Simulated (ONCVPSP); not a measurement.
# An ONCV potential for Lu, from input to tests

Task: generate the file, and judge it by its errors in other configurations, its logarithmic derivatives, its ghosts and its cutoff.

Method: ONCVPSP 4.0.1.1 (patched build), LDA (Perdew-Wang 92), scalar-relativistic.

## Step 1: Settings

Typed settings, in words:

| Quantity | Value |
| --- | --- |
| element | lutetium (Lu, Z = 71) |
| type | optimised norm-conserving Vanderbilt (ONCV) |
| frozen core | [Kr] 4d10 |
| valence charge | 25 |
| reference configuration | 4f14 5s2 5p6 5d1.5 6s1.5 |
| partial waves | 5s+6s: rc 1.95 bohr, ncon 4, nbas 8, qcut 6.4 1/bohr, 2 projectors; 5p: rc 1.90 bohr, ncon 4, nbas 7, qcut 9 1/bohr, 2 projectors, debl 0.4 Ha; 5d: rc 2.65 bohr, ncon 5, nbas 9, qcut 6.2 1/bohr, 2 projectors, debl 2.2 Ha; 4f: rc 1.10 bohr, ncon 4, nbas 7, qcut 17 1/bohr, 2 projectors, debl 2 Ha |
| local potential | polynomial inside 0.95 bohr (lpopt 2, dvloc0 2 Ha) |
| core correction | Teter function fitted to the true core (icmod 2), fcfact 0.25 |

## Step 2: Generation

File Lu.dat:

```
# ATOM AND REFERENCE CONFIGURATION
# atsym  z   nc   nv     iexc    psfile
  Lu 71.00    9    5  -001012      upf
#
#   n    l    f
    1    0    2.00
    2    0    2.00
    2    1    6.00
    3    0    2.00
    3    1    6.00
    3    2   10.00
    4    0    2.00
    4    1    6.00
    4    2   10.00
    4    3   14.00
    5    0    2.00
    5    1    6.00
    5    2    1.50
    6    0    1.50
#
# PSEUDOPOTENTIAL AND OPTIMIZATION
# lmax
    3
#
#   l,   rc,      ep,       ncon, nbas, qcut
    0    1.95    0.00    4    8    6.40
    1    1.90    0.00    4    7    9.00
    2    2.65    0.00    5    9    6.20
    3    1.10    0.00    4    7   17.00
#
# LOCAL POTENTIAL
# lloc, lpopt,  rc(5),   dvloc0
    4    2    0.95    2.00
#
# VANDERBILT-KLEINMAN-BYLANDER PROJECTORs
# l, nproj, debl
    0    2    3.50
    1    2    0.40
    2    2    2.20
    3    2    2.00
#
# MODEL CORE CHARGE
# icmod, fcfact, rcfact
    2    0.25    1.20
#
# LOG DERIVATIVE ANALYSIS
# epsh1, epsh2, depsh
   -4.00    5.00    0.02
#
# OUTPUT GRID
# rlmax, drl
    6.00    0.01
#
# TEST CONFIGURATIONS
# ncnf
    4
# nvcnf
#   n    l    f
    5
    4    3   14.00
    5    0    2.00
    5    1    6.00
    5    2    1.00
    6    0    2.00
#
    5
    4    3   14.00
    5    0    2.00
    5    1    6.00
    5    2    1.00
    6    0    1.00
#
    5
    4    3   14.00
    5    0    2.00
    5    1    6.00
    5    2    1.00
    6    0    0.00
#
    5
    4    3   14.00
    5    0    2.00
    5    1    5.00
    5    2    1.00
    6    0    2.00
#
```

Started as:

```console
oncvpsp.x < Lu.dat > Lu.out
```

What the program wrote to Lu.out (without the consistency checks and plot data):

```text
ONCVPSP  (Optimized Norm-Conservinng Vanderbilt PSeudopotential)
scalar-relativistic version 4.0.1.1, modified

#   n    l    f        energy (Ha)
    1    0    2.00    -2.3222251E+03
    2    0    2.00    -3.9532213E+02
    2    1    6.00    -3.4790490E+02
    3    0    2.00    -8.9552738E+01
    3    1    6.00    -7.5325910E+01
    3    2   10.00    -5.8217828E+01
    4    0    2.00    -1.7787214E+01
    4    1    6.00    -1.3116617E+01
    4    2   10.00    -7.0249272E+00
    4    3   14.00    -3.4006157E-01
    5    0    2.00    -2.2275405E+00
    5    1    6.00    -1.1483154E+00
    5    2    1.50    -6.0895207E-02
    6    0    1.50    -1.7144026E-01

Reference configufation results
  iterations    31
  all-electron total energy (Ha)   -1.45544683D+04

Begin loop to  construct optimized pseudo wave functions
and semi-local pseudopoentials for all angular momenta

Calculating optimized projector #   1

 for l=   0

    Fraction of norm inside rc  0.958829
    Optimizing pswf for qcut=   6.39 a_B^-1,  ecut=  20.45 Ha
    Residual kinetic energy error=  2.28D-06 Ha

    Energy error per electron        Cutoff
         Ha          eV             Ha
         0.01000     0.27211       10.05
         0.00100     0.02721       13.90
         0.00010     0.00272       16.70
         0.00001     0.00027       19.16

Calculating optimized projector #   2

 for l=   0

    Fraction of norm inside rc  0.060957
    Optimizing pswf for qcut=   6.39 a_B^-1,  ecut=  20.45 Ha
    Residual kinetic energy error=  2.79D-06 Ha

    Energy error per electron        Cutoff
         Ha          eV             Ha
         0.01000     0.27211        4.42
         0.00100     0.02721       12.63
         0.00010     0.00272       16.22
         0.00001     0.00027       19.07

WARNING wellstate: negative energy specified for n= 6 l=  1
WARNING scattering state with energy  0.25000000
WARNING will be used for the first projector

   Wellstate for l =  1  n =  6
     eigenvalue =   0.2500
     asymptotic potential =   0.7500
     half-point radius =  3.9421

Calculating optimized projector #   1

 for l=   1

    Fraction of norm inside rc  0.851389
    Optimizing pswf for qcut=   8.99 a_B^-1,  ecut=  40.40 Ha
    Residual kinetic energy error=  3.42D-08 Ha

    Energy error per electron        Cutoff
         Ha          eV             Ha
         0.01000     0.27211       13.69
         0.00100     0.02721       21.57
         0.00010     0.00272       27.11
         0.00001     0.00027       31.56

Calculating optimized projector #   2

 for l=   1

    Fraction of norm inside rc  0.093556
    Optimizing pswf for qcut=   8.99 a_B^-1,  ecut=  40.40 Ha
    Residual kinetic energy error=  1.24D-08 Ha

    Energy error per electron        Cutoff
         Ha          eV             Ha
         0.01000     0.27211        6.88
         0.00100     0.02721       19.52
         0.00010     0.00272       25.80
         0.00001     0.00027       30.62

   Wellstate for l =  2  n =  8
     eigenvalue =   2.1391
     asymptotic potential =   2.6391
     half-point radius =  5.4462

Calculating optimized projector #   1

 for l=   2

    Fraction of norm inside rc  0.510207
    Optimizing pswf for qcut=   6.19 a_B^-1,  ecut=  19.19 Ha
    Residual kinetic energy error=  2.51D-08 Ha

    Energy error per electron        Cutoff
         Ha          eV             Ha
         0.01000     0.27211        7.36
         0.00100     0.02721       10.47
         0.00010     0.00272       13.05
         0.00001     0.00027       15.26

Calculating optimized projector #   2

 for l=   2

    Fraction of norm inside rc  0.172716
    Optimizing pswf for qcut=   6.19 a_B^-1,  ecut=  19.19 Ha
    Residual kinetic energy error=  7.81D-07 Ha

    Energy error per electron        Cutoff
         Ha          eV             Ha
         0.01000     0.27211        9.36
         0.00100     0.02721       12.41
         0.00010     0.00272       15.03
         0.00001     0.00027       17.05

   Wellstate for l =  3  n =  5
     eigenvalue =   1.6599
     asymptotic potential =   2.1599
     half-point radius =  2.5231

Calculating optimized projector #   1

 for l=   3

    Fraction of norm inside rc  0.855416
    Optimizing pswf for qcut=  17.01 a_B^-1,  ecut= 144.64 Ha
    Residual kinetic energy error=  3.30D-06 Ha

    Energy error per electron        Cutoff
         Ha          eV             Ha
         0.01000     0.27211      103.55
         0.00100     0.02721      117.44
         0.00010     0.00272      129.05
         0.00001     0.00027      138.58

Calculating optimized projector #   2

 for l=   3

    Fraction of norm inside rc  0.072929
    Optimizing pswf for qcut=  17.01 a_B^-1,  ecut= 144.64 Ha
    Residual kinetic energy error=  1.53D-06 Ha

    Energy error per electron        Cutoff
         Ha          eV             Ha
         0.01000     0.27211       95.99
         0.00100     0.02721      113.24
         0.00010     0.00272      126.71
         0.00001     0.00027      136.90

Construct Vanderbilt / Kleinmman-Bylander projectors

B matrix Hermiticity error, ll=   0
   1   2    2.0928E-04

  Orthonormal projector coefficients  9.5778E+00  1.9064E+00

B matrix Hermiticity error, ll=   1
   1   2    1.6509E-04

  Orthonormal projector coefficients  8.3205E+00  1.3929E+00

B matrix Hermiticity error, ll=   2
   1   2    8.9099E-05

  Orthonormal projector coefficients  5.2959E+00  8.4209E-01

B matrix Hermiticity error, ll=   3
   1   2    5.8465E-04

  Orthonormal projector coefficients -3.4050E+01 -1.0555E+01

Model core correction analysis
  based on d2Exc/dn_idn_j

d2excae - all-electron derivatives

   -2.075749D-02   -1.159689D-02   -8.615118D-03   -2.317030D-03
   -1.039143D-03
   -1.159676D-02   -2.417862D-02   -2.134211D-02   -6.587545D-03
   -1.734997D-03
   -8.615009D-03   -2.134208D-02   -2.178329D-02   -9.723516D-03
   -3.356952D-03
   -2.316976D-03   -6.587547D-03   -9.723412D-03   -1.639534D-02
   -1.732788D-02
   -1.039069D-03   -1.734949D-03   -3.356603D-03   -1.732287D-02
   -2.442561D-02

d2excps - pseudofunction derivatives with no core correction

   -3.930859D-02   -1.948133D-02   -1.163887D-02   -2.544848D-03
   -1.608004D-03
   -1.948137D-02   -2.372016D-02   -2.116113D-02   -6.607407D-03
   -1.775211D-03
   -1.163882D-02   -2.116104D-02   -2.275622D-02   -1.002702D-02
   -3.349246D-03
   -2.544801D-03   -6.607397D-03   -1.002692D-02   -1.651609D-02
   -1.733512D-02
   -1.607946D-03   -1.775174D-03   -3.348898D-03   -1.733010D-02
   -2.443058D-02

rms 2nd derivative error    4.422387E-03

amplitude prefactor, scale prefactor
    2.3222    1.4960

d2excps - pseudofunction derivatives with core correction

   -2.858771D-02   -1.535925D-02   -9.958061D-03   -2.368831D-03
   -1.299491D-03
   -1.535921D-02   -2.079900D-02   -1.974098D-02   -6.418973D-03
   -1.578523D-03
   -9.957964D-03   -1.974087D-02   -2.180710D-02   -9.888145D-03
   -3.265957D-03
   -2.368779D-03   -6.418954D-03   -9.888045D-03   -1.649348D-02
   -1.732483D-02
   -1.299420D-03   -1.578468D-03   -3.265607D-03   -1.731982D-02
   -2.441639D-02

rms 2nd derivative error    2.098647E-03

Pseudoatom total energy -267.206109

Diagnostic tests using Vanderbilt-Kleinman-Bylander pseudopotentials
  1 or more projectors used as specified by nproj input data

   l    rcore       rmatch      e in        delta e   norm test  slope test

   0   1.9520065   2.0112737  -2.2275405   0.0000016   1.0001745   1.0001647
   0   1.9520065   2.0112737  -0.1714403   0.0000019   1.0000292   1.0000241

   1   1.9058527   1.9637186  -1.1483154  -0.0000015   1.0001202   1.0001282
   1   1.9058527   1.9637186   0.2500000   0.0000089   1.0002830   1.0002830

   2   2.6642579   2.7451505  -0.0608952   0.0000005   1.0000196   1.0000237
   2   2.6642579   2.7451505   2.1391048   0.0000233   1.0001286   1.0001286

   3   1.1057911   1.1393653  -0.3400616   0.0000014   1.0004197   1.0004107
   3   1.1057911   1.1393653   1.6599384   0.0000494   1.0006509   1.0006509

 Testing for bound ghosts
   n   l    E NL Schr. Eq   E Basis Diag.   E Cutoff

   1   0       -2.227539       -2.227514     69.46
   2   0       -0.171438       -0.132663     69.46

   2   1       -1.148317       -1.148283     61.49

   3   2       -0.060895       -0.057048     62.36

   4   3       -0.340060       -0.337650    242.55

 Testing for highly-localized positive-energy ghosts
       l    <radius>/rc     E Basis Diag.   E Cutoff

Test configuration 0

   n   l     f        eae           eps        diff
   1   0  2.0000-2322.22507718
   2   0  2.0000 -395.32212913
   2   1  6.0000 -347.90489590
   3   0  2.0000  -89.55273783
   3   1  6.0000  -75.32591029
   3   2 10.0000  -58.21782781
   4   0  2.0000  -17.78721414
   4   1  6.0000  -13.11661735
   4   2 10.0000   -7.02492720
   4   3 14.0000   -0.34006157   -0.34006019    1.38D-06
   5   0  2.0000   -2.22754050   -2.22753893    1.57D-06
   5   1  6.0000   -1.14831542   -1.14831694   -1.51D-06
   5   2  1.5000   -0.06089521   -0.06089474    4.68D-07
   6   0  1.5000   -0.17144026   -0.17143833    1.93D-06

    Total energies and differences
      AE_ref= -1.45544683D+04  AE_tst= -1.45544683D+04  dif=  0.00D+00
      PS_ref= -2.67206109D+02  PS_tst= -2.67206109D+02  dif= -5.20D-09
      PSP excitation error=  5.20D-09

Test configuration 1

   n   l     f        eae           eps        diff
   1   0  2.0000-2322.24401022
   2   0  2.0000 -395.34228848
   2   1  6.0000 -347.92501309
   3   0  2.0000  -89.57247164
   3   1  6.0000  -75.34564769
   3   2 10.0000  -58.23769575
   4   0  2.0000  -17.80721084
   4   1  6.0000  -13.13671423
   4   2 10.0000   -7.04521596
   4   3 14.0000   -0.36053176   -0.35961384    9.18D-04
   5   0  2.0000   -2.24892546   -2.24847432    4.51D-04
   5   1  6.0000   -1.16815000   -1.16822634   -7.63D-05
   5   2  1.0000   -0.07043607   -0.07051245   -7.64D-05
   6   0  2.0000   -0.17645374   -0.17641875    3.50D-05

    Total energies and differences
      AE_ref= -1.45544683D+04  AE_tst= -1.45545224D+04  dif= -5.41D-02
      PS_ref= -2.67206109D+02  PS_tst= -2.67260278D+02  dif= -5.42D-02
      PSP excitation error=  4.64D-05

Test configuration 2

   n   l     f        eae           eps        diff
   1   0  2.0000-2322.49614261
   2   0  2.0000 -395.59307610
   2   1  6.0000 -348.17588186
   3   0  2.0000  -89.82281285
   3   1  6.0000  -75.59599748
   3   2 10.0000  -58.48803200
   4   0  2.0000  -18.05772098
   4   1  6.0000  -13.38727143
   4   2 10.0000   -7.29579074
   4   3 14.0000   -0.61103807   -0.61101395    2.41D-05
   5   0  2.0000   -2.49978244   -2.49943920    3.43D-04
   5   1  6.0000   -1.41861509   -1.41857740    3.77D-05
   5   2  1.0000   -0.29946082   -0.29948024   -1.94D-05
   6   0  1.0000   -0.38539707   -0.38536979    2.73D-05

    Total energies and differences
      AE_ref= -1.45544683D+04  AE_tst= -1.45542440D+04  dif=  2.24D-01
      PS_ref= -2.67206109D+02  PS_tst= -2.66981857D+02  dif=  2.24D-01
      PSP excitation error=  7.56D-06

Test configuration 3

psatom: WARNING lschvkbb convergence error n,l,iter=   3   2   4
ea(ii),et,emin,emax -6.620682E-02 -7.282750E-02 -7.282750E-02 -7.282750E-02
run_config: WARNING for fully non-local PS atom, stg. 1
 WARNING no output for configuration 4

Test configuration 4

   n   l     f        eae           eps        diff
   1   0  2.0000-2322.71742585
   2   0  2.0000 -395.80116338
   2   1  6.0000 -348.38565757
   3   0  2.0000  -90.01928073
   3   1  6.0000  -75.79275189
   3   2 10.0000  -58.68548730
   4   0  2.0000  -18.25791713
   4   1  6.0000  -13.58874576
   4   2 10.0000   -7.49842719
   4   3 14.0000   -0.80937479   -0.80917914    1.96D-04
   5   0  2.0000   -2.68795134   -2.68750671    4.45D-04
   5   1  5.0000   -1.58696228   -1.58790482   -9.43D-04
   5   2  1.0000   -0.39747951   -0.39776050   -2.81D-04
   6   0  2.0000   -0.43664553   -0.43648334    1.62D-04

    Total energies and differences
      AE_ref= -1.45544683D+04  AE_tst= -1.45531539D+04  dif=  1.31D+00
      PS_ref= -2.67206109D+02  PS_tst= -2.65889807D+02  dif=  1.32D+00
      PSP excitation error= -1.91D-03
```

Wall time 5 s (1 thread of Intel Xeon 6975P-C, shared host).

The projector energies used in the p channel were -1.148, 0.250 Ha; the program set a typed value aside.

Partial waves on a coarse radial grid (AE all-electron, PS pseudo):

```csv
r (bohr),5s AE,5s PS
0.132,0.3301,0.1520
0.265,-0.1736,0.3092
0.398,-0.5747,0.4705
0.530,-0.1645,0.6282
0.663,0.4179,0.7724
0.795,0.8358,0.8861
0.928,1.0454,0.9573
1.060,1.0909,0.9776
1.193,1.0351,0.9477
1.325,0.9274,0.8765
1.458,0.7991,0.7764
1.590,0.6712,0.6640
1.723,0.5522,0.5509
1.855,0.4485,0.4484
1.988,0.3597,0.3596
2.120,0.2865,0.2864
2.252,0.2266,0.2266
2.385,0.1780,0.1779
2.518,0.1391,0.1391
2.650,0.1086,0.1085
2.782,0.0845,0.0845
2.915,0.0654,0.0654
3.048,0.0506,0.0505
3.180,0.0391,0.0391
3.312,0.0301,0.0301
3.445,0.0232,0.0232
```

Densities times 4π (e/bohr³); a dash where the program caps the true core:

```csv
r (bohr),pseudo valence,true core,model core
0.132,3.547,–,151.8
0.398,79.27,279.7,91.59
0.663,60.05,55.07,31.64
0.928,17.09,5.405,5.348
1.193,8.197,0.4948,0.2683
1.458,3.927,0.0473,0.0007183
1.723,1.788,0.004741,0.001312
1.988,0.836,0.0004968,9.489e-05
2.252,0.4305,5.425e-05,3.654e-05
2.518,0.2491,6.007e-06,1.462e-05
2.782,0.1614,6.772e-07,1.263e-06
3.048,0.1125,1e-07,0
3.312,0.08202,0,0
```

## Step 3: Transferability, from the output's test configurations

1 test gave no usable energy difference (4f14 5s2 5p6 5d1 6s0).

The tests as a table, with energies relative to 4f14 5s2 5p6 5d1.5 6s1.5.

```csv
valence configuration,charge,ΔE all-electron (eV),error AE − PS (meV)
4f14 5s2 5p6 5d1 6s2,0,-1.473,+1.3
4f14 5s2 5p6 5d1 6s1,+1,6.102,+0.2
4f14 5s2 5p5 5d1 6s2,+1,35.766,-52
```

## Step 4: Logarithmic derivatives

Taken from the files of the generation run. The phase is arctan(r·R′/R) of the radial function R, unwrapped, with energies in Ha. A pole is an energy at which the radial function vanishes at the test radius. The pseudo phase is shifted by a multiple of π to meet the all-electron one at the reference energy. Levels narrower than the energy grid can be missing from the poles. The last column is the largest difference on the grid between −0.5 and +0.5 Ha.

| channel | radius (bohr) | reference (Ha) | poles AE | poles PS | window around the reference with phases within 0.05 rad (Ha) | largest difference near zero (rad) |
| --- | --- | --- | --- | --- | --- | --- |
| s | 1.98 | -0.17 | -1.97, 4.62 | -1.97, 4.13 | below 4.4 | 0.000 |
| p | 1.93 | -1.15 | -0.52 | -0.52 | the whole range | 0.000 |
| d | 2.70 | -0.06 | 0.39, 3.49 | 0.39, 3.49 | the whole range | 0.000 |
| f | 1.12 | -0.34 | 0.52 | 0.52 | the whole range | 0.000 |

Phases (rad) along the scan:

```csv
E (Ha),s AE,s PS,d AE,d PS
-3.98,1.272,1.272,1.418,1.418
-3.50,1.205,1.205,1.406,1.406
-3.02,1.037,1.037,1.390,1.390
-2.54,-0.178,-0.178,1.370,1.370
-2.06,-1.513,-1.513,1.341,1.341
-1.58,-1.712,-1.712,1.295,1.295
-1.10,-1.823,-1.823,1.209,1.209
-0.62,-1.942,-1.942,0.959,0.958
-0.14,-2.129,-2.129,-0.717,-0.717
0.34,-2.531,-2.531,-1.543,-1.543
0.82,-3.376,-3.378,-1.800,-1.800
1.30,-4.054,-4.058,-2.386,-2.386
1.78,-4.339,-4.343,-4.118,-4.118
2.26,-4.477,-4.482,-4.496,-4.496
2.74,-4.558,-4.564,-4.616,-4.616
3.22,-4.612,-4.622,-4.682,-4.683
3.70,-4.653,-4.669,-4.734,-4.734
4.18,-4.686,-4.718,-4.788,-4.789
4.66,-4.715,-4.834,-4.867,-4.868
```

## Step 5: Plane-wave cutoff and ghosts

Read off the output, the cutoffs (Ha) at which the residual kinetic energy of the hardest occupied pseudo-wave falls to 1 and 0.1 mHa per electron: 117 Ha and 129 Ha.

The program's own ghost test: no bound ghost flagged; no localised positive-energy state flagged.

Cutoff (Ha) at which the first wave of each channel reaches a given error (Ha per electron):

```csv
error,s,p,d,f
1.0e-02,10.1,13.7,7.4,103.6
3.2e-03,12.2,18.3,9.0,111.0
1.0e-03,13.9,21.6,10.5,117.4
3.2e-04,15.5,24.6,11.8,123.2
1.0e-04,16.7,27.1,13.0,129.1
3.2e-05,17.9,29.4,14.1,133.5
1.0e-05,19.2,31.6,15.3,138.6
```

## Step 6: What came out

```
                                                quantity                                                value
  cutoffs for 1 and 0.1 mHa per electron, occupied waves                                    117 Ha and 129 Ha
                                            bound ghosts                                           none found
                                          GHOST(+) flags                                   none at low energy
                            largest test error (AE − PS)  -52 meV, for 4f14 5s2 5p5 5d1 6s2 (1 test unsolved)
largest phase difference near zero energy, channels read                                            0.000 rad
 rms error of d²Exc/dn², without and with the model core                                    4.42 and 2.10 mHa
                 projector energies reset by the program                                  p: -1.148, 0.250 Ha
```

What this shows: The worst unpolarised test, 4f14 5s2 5p5 5d1 6s2, is off by 52 meV on 35.8 eV; by total energies transferability rates as fair where solved. Of the tests 1 gave no usable energy difference, which is a warning in itself. It counts as very hard, with 117 Ha needed at the looser tolerance. At the looser tolerance the 4f wave is the slowest; 5p needs 22 Ha. No bound ghost shows below the valence levels. Near zero energy the phases of the channels with partial waves agree within 0.001 rad. These are tests on the free atom; a crystal test is still owed.
